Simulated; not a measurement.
# C2H7GeO (charge -1): comparison of dispersion corrections from a Python script

Wanted for C2H7GeO (charge -1): a comparison of dispersion corrections.

Computed with the Python package of the program. The levels of theory stand in the script.

## Step 1: The structure

Bond lengths: C1–C2 1.521 Å, C2–O3 1.405 Å, O3–Ge4 1.801 Å, C1–H5 1.111 Å, C1–H6 1.111 Å, C1–H7 1.111 Å, C2–H8 1.114 Å, C2–H9 1.114 Å, Ge4–H10 1.550 Å, Ge4–H11 1.550 Å. Angles (14 of 16 angles, heavy atoms first): C1–C2–O3 109.2°, C2–O3–Ge4 107.6°, C1–C2–H8 108.1°, C1–C2–H9 108.2°, O3–C2–H8 110.8°, O3–C2–H9 110.8°, C2–C1–H5 110.0°, C2–C1–H6 109.8°, C2–C1–H7 110.0°, O3–Ge4–H10 109.4°, O3–Ge4–H11 109.6°, H8–C2–H9 109.8°, H5–C1–H6 108.9°, H5–C1–H7 109.2°.

The script holds or builds the structure itself.

## Step 2: The script

File disp_c2h7geo.py:

```python
# -*- coding: utf-8 -*-
"""Size of D3 and D4 in C2H7GeO(-)."""

from dataclasses import dataclass

import dft as az


@dataclass
class RunConfig:
    basis_set: str = "def2-SVP"
    charge: int = -1


opts = RunConfig()


def main():
    c2h7geo = (
        az.Crystal.molecule()
        .atom("C", (-1.573, 0.7538, -0.068))
        .atom("C", (-0.3968, -0.159, 0.2433))
        .atom("O", (0.7887, 0.4466, -0.2071))
        .atom("Ge", (2.1513, -0.6636, 0.1836))
        .atom("H", (-1.6427, 0.9243, -1.1634))
        .atom("H", (-2.5161, 0.2846, 0.2839))
        .atom("H", (-1.4431, 1.7301, 0.4455))
        .atom("H", (-0.5652, -1.1309, -0.2747))
        .atom("H", (-0.3642, -0.3196, 1.3453))
        .atom("H", (3.4965, 0.0605, -0.0776))
        .atom("H", (2.0645, -1.9268, -0.7109))
    )

    model = (
        c2h7geo.calculation()
        .basis(gaussian=opts.basis_set)
        .charge(opts.charge)
    )
    for name in ["b3lyp", "revpbe"]:
        for correction in ("d3bj", "d4"):
            summary = model.functional(name, dispersion=correction).run(threads=1, pin="off").report
            print(f"{name:8s} {correction:5s} total {summary['free_energy_ev']:.5f} eV, of which dispersion {1000 * summary['dispersion']['energy']['ev']:.2f} meV")


if __name__ == "__main__":
    main()
```

## Step 3: The calls as engine input

The package turns the script's settings into the engine's input (first run):

```yaml
crystal:
  periodic: [false, false, false]
  atoms:
    - { symbol: C, position_ang: [-1.573, 0.7538, -0.068] }
    - { symbol: C, position_ang: [-0.3968, -0.159, 0.2433] }
    - { symbol: O, position_ang: [0.7887, 0.4466, -0.2071] }
    - { symbol: Ge, position_ang: [2.1513, -0.6636, 0.1836] }
    - { symbol: H, position_ang: [-1.6427, 0.9243, -1.1634] }
    - { symbol: H, position_ang: [-2.5161, 0.2846, 0.2839] }
    - { symbol: H, position_ang: [-1.4431, 1.7301, 0.4455] }
    - { symbol: H, position_ang: [-0.5652, -1.1309, -0.2747] }
    - { symbol: H, position_ang: [-0.3642, -0.3196, 1.3453] }
    - { symbol: H, position_ang: [3.4965, 0.0605, -0.0776] }
    - { symbol: H, position_ang: [2.0645, -1.9268, -0.7109] }
basis:
  gaussian:
    orbitals: def2-SVP
hamiltonian:
  xc: b3lyp
  dispersion: d3bj
total_charge: -1.0
```

## Step 4: The run

On the command line:

```bash
$ python disp_c2h7geo.py
```

Standard output:

```text
b3lyp    d3bj  total -60744.43120 eV, of which dispersion -337.21 meV
b3lyp    d4    total -60744.46472 eV, of which dispersion -370.72 meV
revpbe   d3bj  total -60737.38711 eV, of which dispersion -493.38 meV
revpbe   d4    total -60737.66469 eV, of which dispersion -770.96 meV
```

It took 15 s on 1 thread of Arm Neoverse V1, shared host; peak memory 0.29 GiB.

## Step 5: What changed from run to run

The engine's inputs for the other runs:

Run 2, against run 1:

```diff
@@ -20 +20 @@
-  dispersion: d3bj
+  dispersion: d4
```

Run 3, against run 1:

```diff
@@ -19 +19 @@
-  xc: b3lyp
+  xc: revpbe
```

Run 4, against run 1:

```diff
@@ -19,2 +19,2 @@
-  xc: b3lyp
-  dispersion: d3bj
+  xc: revpbe
+  dispersion: d4
```

## Step 6: The runs side by side

From the records of these 4 runs:

| run | functional | dispersion | energy (eV) | SCF cycles | CPU time (s) |
| --- | --- | --- | --- | --- | --- |
| 1 | b3lyp | d3bj | -60744.4312 | 17 | 4.2 |
| 2 | b3lyp | d4 | -60744.4647 | 17 | 4.3 |
| 3 | revpbe | d3bj | -60737.3871 | 17 | 3.1 |
| 4 | revpbe | d4 | -60737.6647 | 17 | 3.1 |

Totals hang on method, basis and potentials, so only like runs compare.

## Step 7: Summary of results

```
         quantity                   value
dispersion energy  -770.96 to -337.21 meV
    runs compared                       4
```

What this shows: The dispersion term depends on the functional it is damped for, so it isn't a property of the molecule alone. All 4 runs converged. Caveats:
- The geometry is a force-field or estimated start, not a minimum of this method, and the basis set is short of its limit. D4 holds the three-body term, and d3bj doesn't.
- b3lyp holds the VWN-RPA fit, as in Gaussian; the form of ORCA and Turbomole is b3lyp5.
- Anions want diffuse functions, which this basis lacks.
